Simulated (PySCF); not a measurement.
# C6H9FO2: a tour of settings

Which settings matter for C6H9FO2 (`C=C[C@H](CF)C(=O)OC`), and how do bad ones show?

Programs: PySCF 2.14.0, with density-fitted response routines of our own. Each step states its level of theory. These are calculated values for one molecule in the gas phase, unless marked as measured. Atoms count from 0, in the outputs and in this text.

### Step 1. The molecule as given

18 atoms, charge 0, multiplicity 1; geometry from: GFN2-xTB.

Bonds of the start (Å): C0–C1 1.32, C1–C2 1.50, C2–C3 1.53, C3–F4 1.37, C2–C5 1.53, C5–O6 1.20, C5–O7 1.33, O7–C8 1.42, C0–H9 1.08, C0–H10 1.08, C1–H11 1.08, C2–H12 1.09, C3–H13 1.09, C3–H14 1.09, C8–H15 1.09, C8–H16 1.09, C8–H17 1.09.

### Step 2. Shielding tensors: PBE0/pcSseg-1

Job settings and geometry (Å):

```
{"job": {"kind": "nmr", "xc": "PBE0", "basis": "pcSseg-1"}, "charge": 0, "multiplicity": 1}
C     -2.399323    -1.079478     0.095821
C     -1.645387    -0.045403    -0.224616
C     -0.512795     0.462155     0.622627
C     -0.616171     1.975295     0.812378
F      0.259870     2.389989     1.782916
C      0.780514     0.125010    -0.115312
O      1.179892     0.702567    -1.089596
O      1.388354    -0.917696     0.446071
C      2.591600    -1.357079    -0.173447
H     -2.254571    -1.626139     1.012940
H     -3.193090    -1.421679    -0.545414
H     -1.790441     0.488191    -1.153849
H     -0.501027    -0.038335     1.593777
H     -1.618287     2.262015     1.146484
H     -0.349196     2.500662    -0.110029
H      3.037492    -2.079507     0.504898
H      3.262945    -0.511787    -0.334483
H      2.370861    -1.822461    -1.136141
```

With the program's defaults for keys left out, this is: GIAO PBE0/pcSseg-1 NMR shielding, non-relativistic, gas phase.

Started as:

```console
$ OMP_NUM_THREADS=1 python probes_run.py task.json out
```

This one command runs all jobs of the session in turn.

Standard output:

```text
coarse grid: 15360 points
cycle   1  E = -483.4896368115  dE =  1.325e+00  |g| = 9.637e-01  |ddm| = 3.679e+00
cycle   2  E = -483.1564734298  dE =  3.332e-01  |g| = 1.674e+00  |ddm| = 1.741e+00
cycle   3  E = -483.6445685140  dE = -4.881e-01  |g| = 2.706e-01  |ddm| = 1.249e+00
cycle   4  E = -483.6574126719  dE = -1.284e-02  |g| = 9.262e-02  |ddm| = 2.296e-01
cycle   5  E = -483.6587291764  dE = -1.317e-03  |g| = 2.529e-02  |ddm| = 6.075e-02
cycle   6  E = -483.6588648949  dE = -1.357e-04  |g| = 6.746e-03  |ddm| = 2.409e-02
cycle   7  E = -483.6588734477  dE = -8.553e-06  |g| = 2.699e-03  |ddm| = 6.253e-03
final grid: 149616 points
cycle   8  E = -483.7411230487  dE = -3.194e-05  |g| = 1.434e-02  |ddm| = 3.114e-02
cycle   9  E = -483.7410589320  dE =  6.412e-05  |g| = 2.320e-02  |ddm| = 2.462e-02
cycle  10  E = -483.7411627357  dE = -1.038e-04  |g| = 2.565e-03  |ddm| = 1.587e-02
cycle  11  E = -483.7411640313  dE = -1.296e-06  |g| = 5.332e-04  |ddm| = 1.745e-03
cycle  12  E = -483.7411640743  dE = -4.301e-08  |g| = 2.042e-04  |ddm| = 4.541e-04
cycle  13  E = -483.7411640818  dE = -7.433e-09  |g| = 6.386e-05  |ddm| = 1.716e-04
cycle  14  E = -483.7411640827  dE = -9.204e-10  |g| = 1.373e-05  |ddm| = 5.919e-05
converged SCF energy = -483.7411640827

GIAO shielding tensors (ppm)
atom      isotropic    diamagn.    paramagn.     s11        s22        s33       span
  0 C       60.196     253.324    -193.128    -52.507     73.794    159.301    211.808
  1 C       46.573     256.513    -209.939    -73.799     55.788    157.731    231.530
  2 C      127.886     246.947    -119.061    117.192    131.604    134.863     17.671
  3 C       98.568     241.630    -143.062     63.281     80.913    151.510     88.230
  4 F      415.667     472.488     -56.821    380.235    397.474    469.293     89.058
  5 C        6.987     254.713    -247.726    -91.193     42.776     69.379    160.572
  6 O      -81.328     404.217    -485.545   -347.507   -229.231    332.753    680.260
  7 O      141.831     401.819    -259.988    -33.657    222.079    237.071    270.728
  8 C      132.604     243.562    -110.958    101.641    116.861    179.309     77.668
  9 H       26.005      31.642      -5.637     22.338     25.440     30.238      7.900
 10 H       26.159      28.969      -2.810     23.359     25.127     29.991      6.631
 11 H       25.925      32.157      -6.232     23.849     24.579     29.346      5.496
 12 H       28.232      33.536      -5.303     26.796     28.344     29.557      2.761
 13 H       27.103      28.565      -1.462     22.847     28.198     30.263      7.416
 14 H       26.273      29.353      -3.080     23.177     26.456     29.184      6.007
 15 H       27.953      27.999      -0.046     24.077     26.341     33.441      9.364
 16 H       27.454      28.376      -0.922     23.742     25.664     32.957      9.216
 17 H       28.017      29.079      -1.062     24.018     25.858     34.175     10.156
```

Run time: 22 s. Hardware: 1 thread of Intel Xeon 6975P-C, shared host; peak memory 1 GiB.

The references, computed at this level on geometries of the same kind, shield at (ppm): ¹H TMS 31.72, ¹³C TMS 186.9, ¹⁹F CFCl3 170.9, ¹⁷O H2O 336.1. Their shielding less the atom's gives the shift. The references are single molecules in the gas phase, so shifts against H2O, NH3 or PH3 are not on the usual liquid scales. Atoms listed in one row are averaged.

```csv
atoms,environment,σ (ppm),δ (ppm),δ scaled to CDCl3
C5,ester carbonyl carbon,7.0,179.9,173.7
C1,alkene CH,46.6,140.4,135.1
C0,terminal =CH2 carbon,60.2,126.7,121.8
C3,sp3 CH2 bonded to F,98.6,88.4,84.3
C2,sp3 CH α to a carbonyl,127.9,59.0,55.7
C8,methyl carbon bonded to O,132.6,54.3,51.1
H11,hydrogen on an alkene CH,25.92,5.79,5.57
H9,hydrogen on a terminal =CH2 carbon,26.01,5.71,5.49
H10,hydrogen on a terminal =CH2 carbon,26.16,5.56,5.35
H14,hydrogen on an sp3 CH2 bonded to F,26.27,5.44,5.24
H13,hydrogen on an sp3 CH2 bonded to F,27.10,4.61,4.46
"H15, H16, H17",hydrogen on a methyl carbon bonded to O,27.81,3.91,3.79
H12,hydrogen on an sp3 CH α to a carbonyl,28.23,3.48,3.39
F4,fluorine on an sp3 carbon,415.7,-244.7,–
O6,ester carbonyl oxygen,-81.3,417.4,–
O7,ester alkoxy oxygen,141.8,194.2,–
```

The scaled column applies a straight-line fit of computed shieldings to shifts measured in CDCl3, and one for carbons that bear F (root-mean-square error 0.16 ppm for H, 1.9 ppm for C).

Charges from the same density, by scheme (e):

```csv
atoms,Mulliken,IAO,Hirshfeld,ESP fit
C0,-0.11,-0.31,-0.09,-0.40
C1,-0.20,-0.14,-0.04,-0.14
C2,-0.36,-0.18,-0.04,-0.18
C3,0.27,0.05,0.02,0.16
F4,-0.34,-0.33,-0.12,-0.27
C5,0.54,0.53,0.21,0.84
O6,-0.41,-0.47,-0.25,-0.56
O7,-0.46,-0.33,-0.09,-0.39
C8,-0.03,-0.22,-0.03,-0.18
```

Mayer bond orders: C0–C1 1.98, C1–C2 0.98, C2–C3 1.00, C3–F4 0.89, C2–C5 0.88, C5–O6 1.94, C5–O7 1.11, O7–C8 0.86.

### Step 3. TDDFT and polarisability: PBE0/def2-SVPD

The job, as its differences from that of step 2:

```diff
@@ -1,2 +1,2 @@
-{"job": {"kind": "nmr", "xc": "PBE0", "basis": "pcSseg-1"}, "charge": 0, "multiplicity": 1}
+{"job": {"kind": "uv", "xc": "PBE0", "basis": "def2-SVPD", "nstates": 6, "ntriplets": 2}, "charge": 0, "multiplicity": 1}
 C     -2.399323    -1.079478     0.095821
```

With the program's defaults for keys left out, this is: TDDFT PBE0/def2-SVPD, vertical, gas phase, core orbitals frozen in the response.

Standard output:

```text
coarse grid: 15360 points
cycle   1  E = -483.2202373108  dE =  1.247e+00  |g| = 9.140e-01  |ddm| = 6.706e+00
cycle   2  E = -482.8821704494  dE =  3.381e-01  |g| = 1.634e+00  |ddm| = 3.578e+00
cycle   3  E = -483.3686411524  dE = -4.865e-01  |g| = 2.533e-01  |ddm| = 2.399e+00
cycle   4  E = -483.3802640531  dE = -1.162e-02  |g| = 8.949e-02  |ddm| = 5.818e-01
cycle   5  E = -483.3815924813  dE = -1.328e-03  |g| = 2.390e-02  |ddm| = 1.270e-01
cycle   6  E = -483.3817197905  dE = -1.273e-04  |g| = 6.331e-03  |ddm| = 7.238e-02
cycle   7  E = -483.3817278546  dE = -8.064e-06  |g| = 2.480e-03  |ddm| = 1.494e-02
final grid: 149616 points
cycle   8  E = -483.4630321873  dE = -3.763e-05  |g| = 1.330e-02  |ddm| = 2.185e-01
cycle   9  E = -483.4629742199  dE =  5.797e-05  |g| = 2.160e-02  |ddm| = 5.844e-02
cycle  10  E = -483.4630681278  dE = -9.391e-05  |g| = 2.378e-03  |ddm| = 3.387e-02
cycle  11  E = -483.4630692913  dE = -1.163e-06  |g| = 5.101e-04  |ddm| = 3.917e-03
cycle  12  E = -483.4630693332  dE = -4.191e-08  |g| = 2.018e-04  |ddm| = 9.527e-04
cycle  13  E = -483.4630693408  dE = -7.629e-09  |g| = 6.081e-05  |ddm| = 4.612e-04
cycle  14  E = -483.4630693417  dE = -8.520e-10  |g| = 1.607e-05  |ddm| = 1.377e-04
converged SCF energy = -483.4630693417

Static polarisability (au): isotropic 80.457, principal 68.467 82.193 90.711

Singlet excitations
state   eV       nm        f      main configurations
  1   5.7782    214.6   0.02741   H->L 0.52, H-1->L 0.24, H->L+1 0.14
  2   6.9190    179.2   0.12878   H-1->L 0.52, H->L 0.26, H-1->L+1 0.13
  3   7.1199    174.1   0.06552   H->L+1 0.62, H->L 0.16, H-1->L+1 0.13
  4   7.4350    166.8   0.01587   H->L+2 0.88
  5   7.5790    163.6   0.03548   H-2->L 0.92
  6   7.7985    159.0   0.02847   H-3->L 0.39, H-4->L 0.19, H-1->L+1 0.15

Triplet excitations (Tamm-Dancoff, eV): 4.3514 5.3685
```

Run time: 38 s. Hardware: 1 thread of Intel Xeon 6975P-C, shared host; peak memory 1 GiB.

Frontier orbitals and where they lie:

| orbital | eV | atoms |
| --- | --- | --- |
| HOMO−3 | -9.75 | F4 36 %, C3 20 %, H14 12 % |
| HOMO−2 | -9.06 | O7 44 %, O6 28 %, C8 10 % |
| HOMO−1 | -8.62 | O6 43 %, C1 15 %, C0 13 % |
| HOMO | -7.83 | C0 26 %, O6 22 %, C1 22 % |
| LUMO | -0.55 | C0 25 %, C1 22 %, C5 14 % |
| LUMO+1 | 0.51 | C5 24 %, O6 16 %, C1 15 % |
| LUMO+2 | 0.66 | C8 18 %, C0 12 %, O7 10 % |

With each of the 6 states as a Gaussian band of 0.4 eV half-width at 1/e, the curve within the window shown has maxima at 214 nm (ε 1,100), 177 nm (ε 7,800) L/(mol cm). Beyond the last state computed it falls off for lack of states. The curve at chosen wavelengths:

nm, ε (L/mol/cm) and a bar:
```
      153        971 ###
      156       1814 #######
      160       3001 ###########
      163       3781 ##############
      167       4937 ###################
      170       6073 #######################
      174       7489 #############################
      177       7826 ##############################
      181       6836 ##########################
      184       5319 ####################
      187       3667 ##############
      191       1903 #######
      194       1097 ####
      198        630 ##
      201        594 ##
      205        757 ##
      208        924 ###
      211       1055 ####
      215       1110 ####
      218       1051 ####
      222        874 ###
      225        703 ##
      229        480 #
      232        338 #
      236        196 
      239        124
```

Further results of this job:

```
           property  computed
  dipole moment (D)      2.34
polarisability (Å³)     11.92
 HOMO–LUMO gap (eV)      7.28
      −ε(HOMO) (eV)      7.83
```

### Step 4. Chemical shifts: mPW1PW91/ANO-RCC-VDZP

The job, as its differences from that of step 3:

```diff
@@ -1,2 +1,2 @@
-{"job": {"kind": "uv", "xc": "PBE0", "basis": "def2-SVPD", "nstates": 6, "ntriplets": 2}, "charge": 0, "multiplicity": 1}
+{"job": {"kind": "nmr", "xc": "mPW1PW91", "basis": "ANO-RCC-VDZP", "pop": true}, "charge": 0, "multiplicity": 1}
 C     -2.399323    -1.079478     0.095821
```

Level: GIAO mPW1PW91/ANO-RCC-VDZP NMR shielding, non-relativistic, gas phase.

Standard output:

```text
coarse grid: 15360 points
cycle   1  E = -484.1808345674  dE =  1.351e+00  |g| = 9.618e-01  |ddm| = 5.822e+00
cycle   2  E = -483.8074372320  dE =  3.734e-01  |g| = 1.716e+00  |ddm| = 2.035e+00
cycle   3  E = -484.3493437753  dE = -5.419e-01  |g| = 2.589e-01  |ddm| = 1.462e+00
cycle   4  E = -484.3616936035  dE = -1.235e-02  |g| = 9.507e-02  |ddm| = 3.050e-01
cycle   5  E = -484.3632399871  dE = -1.546e-03  |g| = 2.557e-02  |ddm| = 8.505e-02
cycle   6  E = -484.3633863649  dE = -1.464e-04  |g| = 6.598e-03  |ddm| = 2.885e-02
cycle   7  E = -484.3633949645  dE = -8.600e-06  |g| = 2.689e-03  |ddm| = 7.769e-03
final grid: 149616 points
cycle   8  E = -484.3586204251  dE = -3.849e-05  |g| = 9.192e-03  |ddm| = 4.619e-02
cycle   9  E = -484.3585896702  dE =  3.075e-05  |g| = 1.510e-02  |ddm| = 1.996e-02
cycle  10  E = -484.3586389930  dE = -4.932e-05  |g| = 1.662e-03  |ddm| = 1.310e-02
cycle  11  E = -484.3586395737  dE = -5.807e-07  |g| = 3.946e-04  |ddm| = 1.532e-03
cycle  12  E = -484.3586395957  dE = -2.200e-08  |g| = 1.982e-04  |ddm| = 4.853e-04
cycle  13  E = -484.3586396035  dE = -7.743e-09  |g| = 4.375e-05  |ddm| = 1.977e-04
cycle  14  E = -484.3586396039  dE = -3.992e-10  |g| = 1.536e-05  |ddm| = 5.380e-05
converged SCF energy = -484.3586396039

GIAO shielding tensors (ppm)
atom      isotropic    diamagn.    paramagn.     s11        s22        s33       span
  0 C       69.595     248.588    -178.993    -36.898     79.733    165.951    202.849
  1 C       54.624     248.371    -193.747    -60.762     60.941    163.694    224.456
  2 C      131.500     250.115    -118.616    121.264    135.222    138.013     16.749
  3 C      102.664     237.014    -134.351     66.106     85.070    156.815     90.708
  4 F      430.943     467.811     -36.868    399.465    411.033    482.331     82.866
  5 C       13.847     252.861    -239.014    -80.837     47.066     75.312    156.150
  6 O      -56.288     403.960    -460.247   -320.786   -195.505    347.428    668.214
  7 O      153.982     394.099    -240.117    -14.828    227.655    249.119    263.948
  8 C      137.598     237.272     -99.674    108.225    122.083    182.486     74.261
  9 H       26.081      33.201      -7.121     22.231     25.900     30.111      7.881
 10 H       26.239      30.377      -4.138     23.201     25.627     29.889      6.688
 11 H       25.948      32.954      -7.006     23.807     25.018     29.018      5.211
 12 H       28.286      34.605      -6.319     26.952     28.440     29.468      2.516
 13 H       27.441      28.301      -0.860     23.332     28.776     30.214      6.882
 14 H       26.534      30.396      -3.863     23.724     26.890     28.987      5.263
 15 H       28.161      28.447      -0.286     24.433     26.685     33.364      8.931
 16 H       27.585      28.537      -0.952     23.907     25.900     32.948      9.040
 17 H       28.223      29.366      -1.143     24.439     26.063     34.168      9.728
```

Wall time 38 s (1 thread of Intel Xeon 6975P-C, shared host); peak memory 0.86 GiB.

This run: δ C5 176.0, C1 135.2, C0 120.2, C3 87.1, H11 5.86, H9 5.73 ppm.

### Step 5. Excited states and response: B3LPY/3-21G

The job, as its differences from that of step 4:

```diff
@@ -1,2 +1,2 @@
-{"job": {"kind": "nmr", "xc": "mPW1PW91", "basis": "ANO-RCC-VDZP", "pop": true}, "charge": 0, "multiplicity": 1}
+{"job": {"kind": "uv", "xc": "B3LPY", "basis": "3-21G", "nstates": 12, "ntriplets": 0, "tda": true, "scf": {"diis": false, "max_cycle": 55}}, "charge": 0, "multiplicity": 1}
 C     -2.399323    -1.079478     0.095821
```

Level: B3LPY/3-21G.

Standard output:

```text
KeyError: "LibXCFunctional: name 'B3LPY' not found."
```

Wall time 0.19 s (1 thread of Intel Xeon 6975P-C, shared host).

**What went wrong.** No functional is called B3LPY: the name is misspelt. Cure: type the name correctly.

### Step 6. Shielding tensors: mPW1PW91/cc-pVDZ

The job, as its differences from that of step 5:

```diff
@@ -1,2 +1,2 @@
-{"job": {"kind": "uv", "xc": "B3LPY", "basis": "3-21G", "nstates": 12, "ntriplets": 0, "tda": true, "scf": {"diis": false, "max_cycle": 55}}, "charge": 0, "multiplicity": 1}
+{"job": {"kind": "nmr", "xc": "mPW1PW91", "basis": "cc-pVDZ", "pop": false, "scf": {"damp": 0.1}, "grid": 4}, "charge": 0, "multiplicity": 1}
 C     -2.399323    -1.079478     0.095821
```

With the program's defaults for keys left out, this is: GIAO mPW1PW91/cc-pVDZ NMR shielding, non-relativistic, gas phase.

Standard output:

```text
damping 0.10 in the first 6 cycles
final grid: 398376 points
cycle   1  E = -484.0459276345  dE =  1.383e+00  |g| = 9.893e-01  |ddm| = 7.761e+00
cycle   2  E = -483.8461136374  dE =  1.998e-01  |g| = 1.440e+00  |ddm| = 2.880e+00
cycle   3  E = -483.5717443564  dE =  2.744e-01  |g| = 1.859e+00  |ddm| = 3.850e+00
cycle   4  E = -482.1324533075  dE =  1.439e+00  |g| = 3.124e+00  |ddm| = 5.806e+00
cycle   5  E = -481.3367703027  dE =  7.957e-01  |g| = 3.668e+00  |ddm| = 8.321e+00
cycle   6  E = -468.1893213558  dE =  1.315e+01  |g| = 6.752e+00  |ddm| = 1.359e+01
cycle   7  E = -425.4210413517  dE =  4.277e+01  |g| = 9.757e+00  |ddm| = 4.317e+01
cycle   8  E = -482.5873932425  dE = -5.717e+01  |g| = 2.760e+00  |ddm| = 4.017e+01
cycle   9  E = -483.1978784725  dE = -6.105e-01  |g| = 2.300e+00  |ddm| = 6.295e+00
cycle  10  E = -484.2076530692  dE = -1.010e+00  |g| = 3.228e-01  |ddm| = 2.908e+00
cycle  11  E = -484.2125553199  dE = -4.902e-03  |g| = 2.853e-01  |ddm| = 7.571e-01
cycle  12  E = -484.2286501499  dE = -1.609e-02  |g| = 1.012e-01  |ddm| = 3.758e-01
cycle  13  E = -484.2302765628  dE = -1.626e-03  |g| = 3.891e-02  |ddm| = 1.491e-01
cycle  14  E = -484.2305883001  dE = -3.117e-04  |g| = 9.254e-03  |ddm| = 4.800e-02
cycle  15  E = -484.2306060481  dE = -1.775e-05  |g| = 1.935e-03  |ddm| = 1.391e-02
cycle  16  E = -484.2306068370  dE = -7.890e-07  |g| = 6.125e-04  |ddm| = 3.498e-03
cycle  17  E = -484.2306069058  dE = -6.877e-08  |g| = 2.158e-04  |ddm| = 1.010e-03
cycle  18  E = -484.2306069144  dE = -8.565e-09  |g| = 5.625e-05  |ddm| = 3.142e-04
cycle  19  E = -484.2306069151  dE = -7.735e-10  |g| = 1.845e-05  |ddm| = 9.954e-05
converged SCF energy = -484.2306069151

GIAO shielding tensors (ppm)
atom      isotropic    diamagn.    paramagn.     s11        s22        s33       span
  0 C       80.068     254.746    -174.678    -23.531     91.133    172.603    196.134
  1 C       66.151     254.598    -188.446    -44.547     72.874    170.128    214.675
  2 C      139.100     249.808    -110.708    127.795    143.210    146.295     18.500
  3 C      115.124     243.748    -128.624     80.619     99.210    165.542     84.923
  4 F      421.300     470.352     -49.052    387.505    406.292    470.103     82.598
  5 C       28.714     259.188    -230.474    -62.705     59.591     89.255    151.960
  6 O      -45.001     404.360    -449.361   -300.385   -180.839    346.222    646.607
  7 O      164.025     394.944    -230.919      1.045    239.300    251.730    250.685
  8 C      147.446     243.446     -96.000    118.611    132.958    190.768     72.157
  9 H       26.269      33.344      -7.075     22.596     25.818     30.394      7.797
 10 H       26.449      29.253      -2.804     23.700     25.597     30.049      6.350
 11 H       26.086      33.170      -7.084     23.882     24.955     29.422      5.540
 12 H       28.467      35.210      -6.743     27.173     28.697     29.530      2.357
 13 H       27.372      28.559      -1.187     23.209     28.516     30.392      7.183
 14 H       26.544      30.766      -4.222     23.558     26.730     29.343      5.785
 15 H       28.222      28.551      -0.329     24.425     26.682     33.559      9.133
 16 H       27.621      28.997      -1.376     23.935     25.821     33.107      9.172
 17 H       28.209      29.947      -1.738     24.236     26.131     34.261     10.025
```

Run time: 59 s. Hardware: 1 thread of Intel Xeon 6975P-C, shared host; peak memory 0.8 GiB.

Key values: δ C5 169.8, C1 132.3, C0 118.4, C3 83.4, H11 5.71, H9 5.52 ppm.

### Step 7. Comparing the runs: NMR shifts

Shifts (ppm) of some atoms, chosen among heavy atoms and hydrogens apart, with basis size and wall time:

| run | C5 | C0 | H10 | H13 | F4 | O6 | O7 | functions | time |
| --- | --- | --- | --- | --- | --- | --- | --- | --- | --- |
| PBE0/pcSseg-1 | 179.9 | 126.7 | 5.56 | 4.61 | -244.7 | 417.4 | 194.2 | 198 | 22 s |
| mPW1PW91/ANO-RCC-VDZP | 176.0 | 120.2 | 5.57 | 4.37 | -250.2 | 389.9 | 179.7 | 171 | 38 s |
| mPW1PW91/cc-pVDZ | 169.8 | 118.4 | 5.34 | 4.42 | -225.6 | 389.0 | 180.0 | 171 | 59 s |

### Step 8. Summary of results

| quantity | value |
| --- | --- |
| ¹³C shifts against TMS (PBE0/pcSseg-1) | 179.9, 140.4, 126.7, 88.4, 59.0, 54.3 ppm |
| ¹H shifts against TMS (PBE0/pcSseg-1) | 5.79, 5.71, 5.56, 5.44, 4.61, 3.91, 3.48 ppm |
| ¹⁹F shifts against CFCl3 (PBE0/pcSseg-1) | -244.7 ppm |
| ¹⁷O shifts against H2O (PBE0/pcSseg-1) | 417.4, 194.2 ppm |
| lowest singlet (PBE0/def2-SVPD) | 5.78 eV (215 nm), f = 0.027 |
| brightest single state of those computed | state 2, 6.92 eV, f = 0.129 |
| lowest triplet | 4.35 eV |
| range of the shift of O6 | 389.0 to 417.4 ppm |
| property runs in this session | 5, of which 1 failed and 0 gave unsound results |

Single values in the summary come from the first run of each kind that ended normally (PBE0/pcSseg-1; PBE0/def2-SVPD), which need not be the best level. H11 (hydrogen on an alkene CH) lies farthest downfield among hydrogen, at 5.79 ppm; a vinylic proton, deshielded by the sp2 carbon and the C=C anisotropy. At PBE0/pcSseg-1: Shielding is most anisotropic at O6 (span 680 ppm, paramagnetic term -486 ppm). The first singlet state (HOMO→LUMO 0.52, HOMO−1→LUMO 0.24) lies at 5.78 eV and is weak; of the 6 states computed, the strongest absorption comes from state 2 at 6.92 eV. The lowest triplet lies 1.43 eV below the lowest singlet (triplets in Tamm-Dancoff, singlets in full TDDFT). Across the 3 runs the shift of O6 moves most, between 389.0 (mPW1PW91/cc-pVDZ) and 417.4 ppm (PBE0/pcSseg-1).
